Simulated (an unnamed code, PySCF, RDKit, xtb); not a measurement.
# SnGeNH6Cl: a search for the lowest isomer, part 2 of 2

Only the formula SnGeNH6Cl is given. Aim: find the structure of lowest free energy at 298.15 K, then its properties.

xtb, the unnamed code and PySCF; isolated molecules. Earlier steps stand in the parts before.

## Step 10: c810a at MP2/def2-TZVPP

input.yaml reads:

```yaml
crystal:
  periodic: [false, false, false]
  atoms:
    - {symbol: Cl, position_ang: [0.324015, 0.110190, -1.479065]}
    - {symbol: Ge, position_ang: [-0.796540, -2.781369, 0.445393]}
    - {symbol: "N", position_ang: [-2.057472, -1.642647, -2.553226]}
    - {symbol: Sn, position_ang: [0.201241, -2.294554, -2.023555]}
    - {symbol: H, position_ang: [-2.320446, -1.647005, -3.538341]}
    - {symbol: H, position_ang: [-1.984389, -0.669107, -2.239796]}
    - {symbol: H, position_ang: [-2.795536, -2.096109, -2.014161]}
    - {symbol: H, position_ang: [-2.154670, -2.042949, 0.621652]}
    - {symbol: H, position_ang: [0.119846, -2.270667, 1.578104]}
    - {symbol: H, position_ang: [-1.099688, -4.270538, 0.759635]}
basis:
  gaussian:
    orbitals: def2-TZVPP
correlation:
  method: mp2
  frozen_orbitals: {Cl: 5, "N": 1, Sn: 4, H: 0, Ge: 9}
```

Launch:

```console
$ dft run input.yaml --threads 2 --pin off --max-ram 4350MiB --events-out events.jsonl --progress --plain --runs-dir runs
```

Log:

```text
Warning: RAYON_NUM_THREADS=2 ignored (pool sized by the plan → 2); use --threads N
Functional definition: HF
  name "HF"
  exchange = exact_x
  correlation = 0
1682 factors; integrals over basis functions are off by at most 1.1e-3 eV
mean field evaluation 1: about -76359.8927 eV, gradient 3.0e1 eV
mean field evaluation 2: about -76360.0501 eV, gradient 3.0e1 eV
mean field evaluation 4: about -76362.6328 eV, gradient 3.2e0 eV
mean field evaluation 8: about -76362.6931 eV, gradient 3.0e-1 eV
mean field -76362.69380766 eV, -2806.2772369388 hartree, gradient 9.9e-6 eV, S^2 0.000000; 0 other end points of the search recorded, 0 dependent functions left out
19 core orbitals not correlated: weight in the atoms' cores, before any rotation towards them, 1.000 or more for the frozen orbitals, at most 0.000 for the correlated occupied ones
reference -76362.69380766 eV, -2806.2772369388 hartree; 23, 23 occupied and 213, 213 virtual orbitals, 1682 factors
second order -27.25704737 eV of doubles, -0.00000000 eV of singles
Total energy: -76389.95085504 eV, -2807.2789149541 hartree
```

Run time: 6.9 s. Hardware: 2 threads of Intel Xeon 6975P-C (Granite Rapids), shared host; peak memory 0.74 GiB.

## Step 11: c068a at CCSD(T)/def2-SVP

input.yaml reads:

```yaml
crystal:
  periodic: [false, false, false]
  atoms:
    - symbol: Cl
      position_ang: [-0.055591, -0.467398, -2.059627]
    - symbol: Ge
      position_ang: [0.101296, -1.452930, -0.044445]
    - symbol: "N"
      position_ang: [-2.299701, -2.747020, -2.128730]
    - symbol: Sn
      position_ang: [-2.077258, -3.066391, 0.204107]
    - symbol: H
      position_ang: [-3.264610, -2.530905, -2.377091]
    - symbol: H
      position_ang: [-2.003455, -3.547153, -2.686531]
    - symbol: H
      position_ang: [-1.711625, -1.939661, -2.391888]
    - symbol: H
      position_ang: [-3.052955, -1.581577, 0.327398]
    - symbol: H
      position_ang: [1.509373, -2.096827, -0.136390]
    - symbol: H
      position_ang: [0.259734, -0.245806, 0.913661]
basis:
  gaussian:
    orbitals: def2-SVP
magnetization:
  spin_polarized: false
  initial_magnetization: 0
correlation:
  method: ccsd_t
  frozen_orbitals: {Cl: 5, "N": 1, Sn: 4, H: 0, Ge: 9}
total_charge: 0
```

Launch:

```console
$ dft run input.yaml --threads 2 --pin off --max-ram 4350MiB --events-out events.jsonl --progress --plain --runs-dir runs
```

Log (excerpt; [...] marks lines left out):

```text
Warning: RAYON_NUM_THREADS=2 ignored (pool sized by the plan → 2); use --threads N
[... 2 set-up lines as earlier in the session ...]
[...]
1269 factors; integrals over basis functions are off by at most 1.3e-3 eV
[...]
mean field -76348.74765605 eV, -2805.7647253199 hartree, gradient 1.0e-6 eV, S^2 0.000000; 0 other end points of the search recorded, 0 dependent functions left out
19 core orbitals not correlated: weight in the atoms' cores, before any rotation towards them, 1.000 or more for the frozen orbitals, at most 0.000 for the correlated occupied ones
reference -76348.74765605 eV, -2805.7647253199 hartree; 23, 23 occupied and 78, 78 virtual orbitals, 1269 factors
second order -17.76720166 eV of doubles, -0.00000000 eV of singles
cycle   1  -18.39847147 eV  change   -6.3e-1 eV  update   1.0e-1
[...]
cycle   9  -19.04222218 eV  change   -2.1e-6 eV  update   2.6e-5
perturbative correction -0.52293118 eV, -0.0192173665 hartree
Total energy: -76368.31280941 eV, -2806.4837314441 hartree
```

Run time: 16 s. Hardware: 2 threads of Intel Xeon 6975P-C (Granite Rapids), shared host; peak memory 0.69 GiB.

## Step 12: The ranking

Energies in kcal/mol from c810a; G adds the thermal terms to the CCSD(T)/def2-SVP + MP2/def2-TZVPP - MP2/def2-SVP energy.

```csv
label,SMILES,spin,PBE0-D3(BJ)/def2-SVP,HF/def2-SVP,MP2/def2-SVP,CCSD(T)/def2-SVP + MP2/def2-TZVPP - MP2/def2-SVP,G,share at equilibrium,T1
c810a,[NH3][Sn]([Cl])[GeH3] ‡,singlet,0.0,0.0,0.0,0.0,0.0,100.0 %,0.011
c147c,[Cl][SnH][NH2][GeH3] ‡,singlet,14.2,10.0,10.4,10.2,9.0,< 0.1 %,0.010
c068a,[NH3][SnH][GeH2][Cl] ‡,singlet,8.9,10.1,8.9,9.3,10.0,< 0.1 %,0.010
```

‡ marks the bonded skeleton alone, with all bonds drawn single: no Lewis structure was assigned that passes a check against the bond lengths.

Lowest found: c810a, `[NH3][Sn]([Cl])[GeH3]` ‡, a singlet of point group C1. Bond lengths: Cl1–Sn4 2.469 Å, Ge2–Sn4 2.707 Å, N3–Sn4 2.410 Å, N3–H5 1.020 Å, N3–H6 1.025 Å, N3–H7 1.020 Å, Ge2–H8 1.556 Å, Ge2–H9 1.544 Å, Ge2–H10 1.552 Å. Some angles: Cl1–Sn4–Ge2 89.6°, Cl1–Sn4–N3 80.3°, Ge2–Sn4–N3 84.5°, Sn4–Ge2–H8 109.9°, Sn4–Ge2–H9 113.0°, Sn4–Ge2–H10 115.4°, Sn4–N3–H5 116.9°, Sn4–N3–H6 97.1°, Sn4–N3–H7 116.2°, H8–Ge2–H9 106.1°.

```xyz
10

Cl    0.3240    0.1102   -1.4791
Ge   -0.7965   -2.7814    0.4454
N    -2.0575   -1.6426   -2.5532
Sn    0.2012   -2.2946   -2.0236
H    -2.3204   -1.6470   -3.5383
H    -1.9844   -0.6691   -2.2398
H    -2.7955   -2.0961   -2.0142
H    -2.1547   -2.0429    0.6217
H     0.1198   -2.2707    1.5781
H    -1.0997   -4.2705    0.7596
```

‡ marks the bonded skeleton alone, with all bonds drawn single: no Lewis structure was assigned that passes a check against the bond lengths.

## Step 13: Density, orbitals and dipole (PBE0/def2-TZVPD)

input.yaml reads:

```yaml
crystal:
  periodic: [false, false, false]
  atoms:
    - {symbol: Cl, position_ang: [0.324015, 0.110190, -1.479065]}
    - {symbol: Ge, position_ang: [-0.796540, -2.781369, 0.445393]}
    - {symbol: N, position_ang: [-2.057472, -1.642647, -2.553226]}
    - {symbol: Sn, position_ang: [0.201241, -2.294554, -2.023555]}
    - {symbol: H, position_ang: [-2.320446, -1.647005, -3.538341]}
    - {symbol: H, position_ang: [-1.984389, -0.669107, -2.239796]}
    - {symbol: H, position_ang: [-2.795536, -2.096109, -2.014161]}
    - {symbol: H, position_ang: [-2.154670, -2.042949, 0.621652]}
    - {symbol: H, position_ang: [0.119846, -2.270667, 1.578104]}
    - {symbol: H, position_ang: [-1.099688, -4.270538, 0.759635]}
basis:
  gaussian:
    orbitals: def2-TZVPD
hamiltonian:
  xc: pbe0
output:
  forces: true
  orbitals: {seedname: orbitals}
```

Launch:

```console
$ dft run input.yaml --threads 2 --pin off --max-ram 4350MiB --events-out events.jsonl --progress --plain --runs-dir runs
```

Log (excerpt; [...] marks lines left out):

```text
Warning: RAYON_NUM_THREADS=2 ignored (pool sized by the plan → 2); use --threads N
[... 2 set-up lines as earlier in the session ...]
[...]
1707 factors; their error is unknown
[...]
mean field -76450.74492826 eV, -2809.5130559376 hartree, gradient 1.6e-5 eV, S^2 0.000000; 0 other end points of the search recorded, 0 dependent functions left out
[...]
reference -76450.74497604 eV, -2809.5130576933 hartree; 42, 42 occupied and 205, 205 virtual orbitals, 1707 factors
Total energy: -76450.74497604 eV, -2809.5130576933 hartree
Atom 0 at     0.324015     0.110190    -1.479065 Å, force     0.057140    -0.140815    -0.060216 eV/Å
Atom 1 at    -0.796540    -2.781369     0.445393 Å, force    -0.000590    -0.033960     0.035931 eV/Å
Atom 2 at    -2.057472    -1.642647    -2.553226 Å, force    -0.169619     0.121372    -0.028765 eV/Å
Atom 3 at     0.201241    -2.294554    -2.023555 Å, force    -0.148811     0.224115     0.074773 eV/Å
Atom 4 at    -2.320446    -1.647005    -3.538341 Å, force     0.084770    -0.009020     0.238612 eV/Å
Atom 5 at    -1.984389    -0.669107    -2.239796 Å, force    -0.045401    -0.252508    -0.089169 eV/Å
Atom 6 at    -2.795536    -2.096109    -2.014161 Å, force     0.204046     0.095742    -0.125078 eV/Å
Atom 7 at    -2.154670    -2.042949     0.621652 Å, force     0.023107    -0.017702    -0.014703 eV/Å
Atom 8 at     0.119846    -2.270667     1.578104 Å, force    -0.013746    -0.015622    -0.020857 eV/Å
Atom 9 at    -1.099688    -4.270538     0.759635 Å, force     0.009105     0.028398    -0.010527 eV/Å
Dipole moment:    -0.707239    -0.397830    -0.667853 e Å
```

Wall time 7.5 s (2 threads of Intel Xeon 6975P-C (Granite Rapids), shared host); peak memory 0.97 GiB.

## Step 14: Frequencies after a tight-binding relaxation (GFN2-xTB)

start.xyz reads:

```xyz
10
c810a
Cl     0.324015     0.110190    -1.479065
Ge    -0.796540    -2.781369     0.445393
N     -2.057472    -1.642647    -2.553226
Sn     0.201241    -2.294554    -2.023555
H     -2.320446    -1.647005    -3.538341
H     -1.984389    -0.669107    -2.239796
H     -2.795536    -2.096109    -2.014161
H     -2.154670    -2.042949     0.621652
H      0.119846    -2.270667     1.578104
H     -1.099688    -4.270538     0.759635
```

Launch:

```console
$ xtb start.xyz --gfn 2 --ohess tight
```

Log (excerpt; [...] marks lines left out):

```text
* xtb version 6.7.1
[...]
          :  # basis functions                  40          :
[...]
          :  # electrons                        26          :
[...]
          :  Hamiltonian                  GFN2-xTB          :
[...]
          :  net charge                          0          :
          :  unpaired electrons                  0          :
[...]
   *** convergence criteria satisfied after 17 iterations ***
[...]
   *** GEOMETRY OPTIMIZATION CONVERGED AFTER 37 ITERATIONS ***
[...]
   *** convergence criteria satisfied after 3 iterations ***
[...]
         ::                     SUMMARY                     ::
         :::::::::::::::::::::::::::::::::::::::::::::::::::::
         :: total energy             -14.643467511020 Eh    ::
         :: gradient norm              0.000517929115 Eh/a0 ::
         :: HOMO-LUMO gap              3.337147805838 eV    ::
         ::.................................................::
         :: SCC energy               -14.716607518139 Eh    ::
         :: -> isotropic ES            0.015858859257 Eh    ::
         :: -> anisotropic ES          0.006652836058 Eh    ::
         :: -> anisotropic XC          0.003726941258 Eh    ::
         :: -> dispersion             -0.007488875891 Eh    ::
         :: repulsion energy           0.073140007119 Eh    ::
         :: add. restraining           0.000000000000 Eh    ::
         :: total charge               0.000000000000 e     ::
         :::::::::::::::::::::::::::::::::::::::::::::::::::::
[...]
        13        2.0000           -0.3529161              -9.6033 (HOMO)
        14                         -0.2302780              -6.2662 (LUMO)
[...]
molecular dipole:
                 x           y           z       tot (Debye)
 q only:       -0.899      -0.858      -1.599
   full:       -0.707      -0.880      -2.504       6.982
molecular quadrupole (traceless):
[...]
          | TOTAL ENERGY              -14.643467511021 Eh   |
          | TOTAL ENTHALPY            -14.575204037939 Eh   |
          | TOTAL FREE ENERGY         -14.624416306636 Eh   |
          | GRADIENT NORM               0.000517932616 Eh/α |
[...]
```

## Step 15: Electronic excitations (TD-PBE0/def2-SVPD)

An in-house driver calls PySCF's response routines at TD-PBE0/def2-SVPD; it has no typed input.

Log:

```text
coarse grid: 41712 points
cycle   1  E = -2804.7094047254  dE = -1.948e+01  |g| = 3.519e+00  |ddm| = 1.555e+01
cycle   2  E = -2725.0844094547  dE =  7.962e+01  |g| = 9.966e+00  |ddm| = 3.849e+01
cycle   3  E = -2808.8637457514  dE = -8.378e+01  |g| = 7.932e-01  |ddm| = 3.773e+01
cycle   4  E = -2808.7427937220  dE =  1.210e-01  |g| = 9.419e-01  |ddm| = 2.710e+00
cycle   5  E = -2809.0214329437  dE = -2.786e-01  |g| = 1.695e-01  |ddm| = 1.299e+00
cycle   6  E = -2809.0334084506  dE = -1.198e-02  |g| = 8.500e-02  |ddm| = 4.895e-01
cycle   7  E = -2809.0351588680  dE = -1.750e-03  |g| = 3.292e-02  |ddm| = 2.059e-01
cycle   8  E = -2809.0353397530  dE = -1.809e-04  |g| = 4.259e-03  |ddm| = 3.958e-02
cycle   9  E = -2809.0353442193  dE = -4.466e-06  |g| = 1.642e-03  |ddm| = 8.149e-03
final grid: 82056 points
cycle  10  E = -2809.0353397893  dE =  3.416e-07  |g| = 2.182e-03  |ddm| = 5.784e-03
cycle  11  E = -2809.0353385530  dE =  1.236e-06  |g| = 3.205e-03  |ddm| = 5.054e-03
cycle  12  E = -2809.0353409348  dE = -2.382e-06  |g| = 1.640e-04  |ddm| = 2.843e-03
cycle  13  E = -2809.0353409430  dE = -8.124e-09  |g| = 2.524e-05  |ddm| = 2.833e-04
cycle  14  E = -2809.0353409431  dE = -1.214e-10  |g| = 2.994e-06  |ddm| = 3.295e-05
converged SCF energy = -2809.0353409431

Static polarisability (au): isotropic 113.391, principal 97.838 106.834 135.502

Singlet excitations
state   eV       nm        f      main configurations
  1   3.4603    358.3   0.01402   H->L 0.98
  2   4.2639    290.8   0.03018   H->L+1 0.95
  3   4.9889    248.5   0.03485   H->L+2 0.98
  4   5.4267    228.5   0.54981   H->L+3 0.91
  5   5.6714    218.6   0.02960   H-1->L 0.80, H-2->L 0.09
  6   5.7678    215.0   0.00301   H-2->L 0.87
  7   5.9734    207.6   0.01490   H-3->L 0.87
  8   6.1804    200.6   0.03226   H->L+4 0.66, H-1->L+1 0.22

Triplet excitations (Tamm-Dancoff, eV): 2.7933 3.5120 4.4447
```

The roots found:

```csv
excited state,energy (eV),strength
1,3.460,0.0140
2,4.264,0.0302
3,4.989,0.0348
4,5.427,0.5498
5,5.671,0.0296
6,5.768,0.0030
7,5.973,0.0149
8,6.180,0.0323
```

## Step 16: The cation at the same geometry (PBE0/def2-TZVPD)

input.yaml reads:

```yaml
crystal:
  periodic: [false, false, false]
  atoms:
    - symbol: Cl
      position_ang: [0.324015, 0.110190, -1.479065]
    - symbol: Ge
      position_ang: [-0.796540, -2.781369, 0.445393]
    - symbol: N
      position_ang: [-2.057472, -1.642647, -2.553226]
    - symbol: Sn
      position_ang: [0.201241, -2.294554, -2.023555]
    - symbol: H
      position_ang: [-2.320446, -1.647005, -3.538341]
    - symbol: H
      position_ang: [-1.984389, -0.669107, -2.239796]
    - symbol: H
      position_ang: [-2.795536, -2.096109, -2.014161]
    - symbol: H
      position_ang: [-2.154670, -2.042949, 0.621652]
    - symbol: H
      position_ang: [0.119846, -2.270667, 1.578104]
    - symbol: H
      position_ang: [-1.099688, -4.270538, 0.759635]
basis:
  gaussian: {orbitals: def2-TZVPD}
total_charge: 1
magnetization: {spin_polarized: true, initial_magnetization: 1}
hamiltonian: {xc: {name: PBE0}}
```

Launch:

```console
$ dft run input.yaml --threads 2 --pin off --max-ram 4350MiB --events-out events.jsonl --progress --plain --runs-dir runs
```

Log:

```text
Warning: RAYON_NUM_THREADS=2 ignored (pool sized by the plan → 2); use --threads N
[... 2 set-up lines as earlier in the session ...]
  parameter a = 0.25
  parameter kappa = 0.804
  parameter beta = 0.06672455060314922
  exchange = (1 - a)*pbe_x(kappa = kappa, mu = beta*pi^2/3) + a*exact_x
  correlation = pbe_c(beta = beta)
1707 factors; their error is unknown
mean field evaluation 1: about -76431.0167 eV, gradient 5.4e1 eV
mean field evaluation 2: about -76395.7495 eV, gradient 9.1e1 eV
mean field evaluation 4: about -76442.2805 eV, gradient 8.4e0 eV
mean field evaluation 8: about -76442.6134 eV, gradient 2.3e-1 eV
mean field evaluation 16: about -76442.9426 eV, gradient 3.7e-3 eV
mean field -76442.94264237 eV, -2809.2263272196 hartree, gradient 3.4e-5 eV, S^2 0.757175; 0 other end points of the search recorded, 0 dependent functions left out
reference -76442.94269409 eV, -2809.2263291202 hartree; 42, 41 occupied and 205, 206 virtual orbitals, 1707 factors
Total energy: -76442.94269409 eV, -2809.2263291202 hartree
```

Run time: 11 s. Hardware: 2 threads of Intel Xeon 6975P-C (Granite Rapids), shared host; peak memory 1.2 GiB.

Difference from the parent: 7.80 eV.

## Step 17: The anion at the same geometry (PBE0/def2-TZVPD)

input.yaml reads:

```yaml
crystal:
  periodic: [false, false, false]
  atoms:
    - {symbol: Cl, position_ang: [0.324015, 0.110190, -1.479065]}
    - {symbol: Ge, position_ang: [-0.796540, -2.781369, 0.445393]}
    - {symbol: "N", position_ang: [-2.057472, -1.642647, -2.553226]}
    - {symbol: Sn, position_ang: [0.201241, -2.294554, -2.023555]}
    - {symbol: H, position_ang: [-2.320446, -1.647005, -3.538341]}
    - {symbol: H, position_ang: [-1.984389, -0.669107, -2.239796]}
    - {symbol: H, position_ang: [-2.795536, -2.096109, -2.014161]}
    - {symbol: H, position_ang: [-2.154670, -2.042949, 0.621652]}
    - {symbol: H, position_ang: [0.119846, -2.270667, 1.578104]}
    - {symbol: H, position_ang: [-1.099688, -4.270538, 0.759635]}
basis:
  gaussian:
    orbitals: def2-TZVPD
hamiltonian:
  xc: pbe0
magnetization:
  spin_polarized: true
  initial_magnetization: 1
total_charge: -1
scf:
  lower_state_search: "off"
```

Launch:

```console
$ dft run input.yaml --threads 2 --pin off --max-ram 4350MiB --events-out events.jsonl --progress --plain --runs-dir runs
```

Log (excerpt; [...] marks lines left out):

```text
Warning: RAYON_NUM_THREADS=2 ignored (pool sized by the plan → 2); use --threads N
[... 2 set-up lines as earlier in the session ...]
[...]
1707 factors; their error is unknown
[...]
mean field -76450.90521725 eV, -2809.5189464490 hartree, gradient 5.5e-6 eV, S^2 0.753636; 0 other end points of the search recorded, 0 dependent functions left out
reference -76450.90526255 eV, -2809.5189481140 hartree; 43, 42 occupied and 204, 205 virtual orbitals, 1707 factors
Total energy: -76450.90526255 eV, -2809.5189481140 hartree
Checks for a lower state left out: stability, starts, cluster_reference, orbital_swaps, neighbouring_geometries, increment
```

Wall time 9.6 s (2 threads of Intel Xeon 6975P-C (Granite Rapids), shared host); peak memory 1.1 GiB.

Parent less the species with the added electron: 0.16 eV.

## Step 18: The triplet at the same geometry (PBE0/def2-TZVPD)

input.yaml reads:

```yaml
crystal:
  periodic: [false, false, false]
  atoms:
    - symbol: Cl
      position_ang: [0.324015, 0.110190, -1.479065]
    - symbol: Ge
      position_ang: [-0.796540, -2.781369, 0.445393]
    - symbol: N
      position_ang: [-2.057472, -1.642647, -2.553226]
    - symbol: Sn
      position_ang: [0.201241, -2.294554, -2.023555]
    - symbol: H
      position_ang: [-2.320446, -1.647005, -3.538341]
    - symbol: H
      position_ang: [-1.984389, -0.669107, -2.239796]
    - symbol: H
      position_ang: [-2.795536, -2.096109, -2.014161]
    - symbol: H
      position_ang: [-2.154670, -2.042949, 0.621652]
    - symbol: H
      position_ang: [0.119846, -2.270667, 1.578104]
    - symbol: H
      position_ang: [-1.099688, -4.270538, 0.759635]
basis:
  gaussian:
    orbitals: def2-TZVPD
hamiltonian:
  xc: {name: PBE0}
magnetization:
  spin_polarized: true
  initial_magnetization: 2
```

Launch:

```console
$ dft run input.yaml --threads 2 --pin off --max-ram 4350MiB --events-out events.jsonl --progress --plain --runs-dir runs
```

Log (excerpt; [...] marks lines left out):

```text
Warning: RAYON_NUM_THREADS=2 ignored (pool sized by the plan → 2); use --threads N
[... 7 set-up lines as earlier in the session ...]
1707 factors; their error is unknown
mean field evaluation 1: about -76441.4365 eV, gradient 4.0e1 eV
mean field evaluation 2: about -76430.0638 eV, gradient 6.1e1 eV
mean field evaluation 4: about -76447.5304 eV, gradient 3.8e0 eV
mean field evaluation 8: about -76447.5958 eV, gradient 1.3e-1 eV
mean field evaluation 16: about -76447.9254 eV, gradient 4.8e-3 eV
mean field evaluation 32: about -76447.5077 eV, gradient 3.0e0 eV
mean field -76447.92538529 eV, -2809.4094396443 hartree, gradient 1.5e-5 eV, S^2 2.006110; 2 other end points of the search recorded, 0 dependent functions left out
reference -76447.92543490 eV, -2809.4094414676 hartree; 43, 41 occupied and 204, 206 virtual orbitals, 1707 factors
Total energy: -76447.92543490 eV, -2809.4094414676 hartree
```

Run time: 20 s. Hardware: 2 threads of Intel Xeon 6975P-C (Granite Rapids), shared host; peak memory 1.2 GiB.

It lies 2.82 eV above the singlet.

## Step 19: Results

This closing draws on all 2 parts.

| quantity | value |
| --- | --- |
| lowest structure found | [NH3][Sn]([Cl])[GeH3] ‡, singlet, C1 |
| next finalist | [Cl][SnH][NH2][GeH3] ‡, singlet, 9.0 kcal/mol higher in G |
| share at equilibrium, among the finalists | 100.0 % |
| funnel | 35 starts, 34 minima at GFN2-xTB, 20 screening runs, 5 relaxed, 3 ranked |
| harmonic wavenumbers, lowest and highest (PBE0-D3(BJ)/def2-SVP) | 72 and 3640 cm⁻¹ |
| rotational constants, same geometry | 0.06612, 0.0331, 0.02925 cm⁻¹ |
| dipole moment (PBE0/def2-TZVPD) | 5.05 D |
| HOMO energy (PBE0/def2-TZVPD) | -6.05 eV |
| LUMO energy (PBE0/def2-TZVPD) | -1.52 eV |
| HOMO–LUMO gap (PBE0/def2-TZVPD) | 4.53 eV |
| lowest excitation (TD-PBE0/def2-SVPD) | 3.46 eV (f = 0.014) |
| strongest of the states computed, same level | 5.43 eV (f = 0.550) |
| lowest triplet excitation, same level, Tamm-Dancoff | 2.79 eV |
| vertical ionisation energy | 7.80 eV |
| vertical electron affinity | 0.16 eV |
| vertical triplet less singlet | +2.82 eV |

`[NH3][Sn]([Cl])[GeH3]` ‡ comes out lowest. The margin of 9.0 kcal/mol over the next finalist is beyond the usual error of the last level; it says nothing of structures that weren't ranked. PBE0-D3(BJ)/def2-SVP, HF/def2-SVP and MP2/def2-SVP already put its bonding pattern lowest among the structures in one piece. Spin-orbit coupling, which matters for elements this heavy, is left out. 2 minima inside the window were never screened. Lowest found is not proven lowest: the search is finite, and each finalist counts with one conformer. Patterns outside the rules of the enumeration were met only by chance.

‡ marks the bonded skeleton alone, with all bonds drawn single: no Lewis structure was assigned that passes a check against the bond lengths.
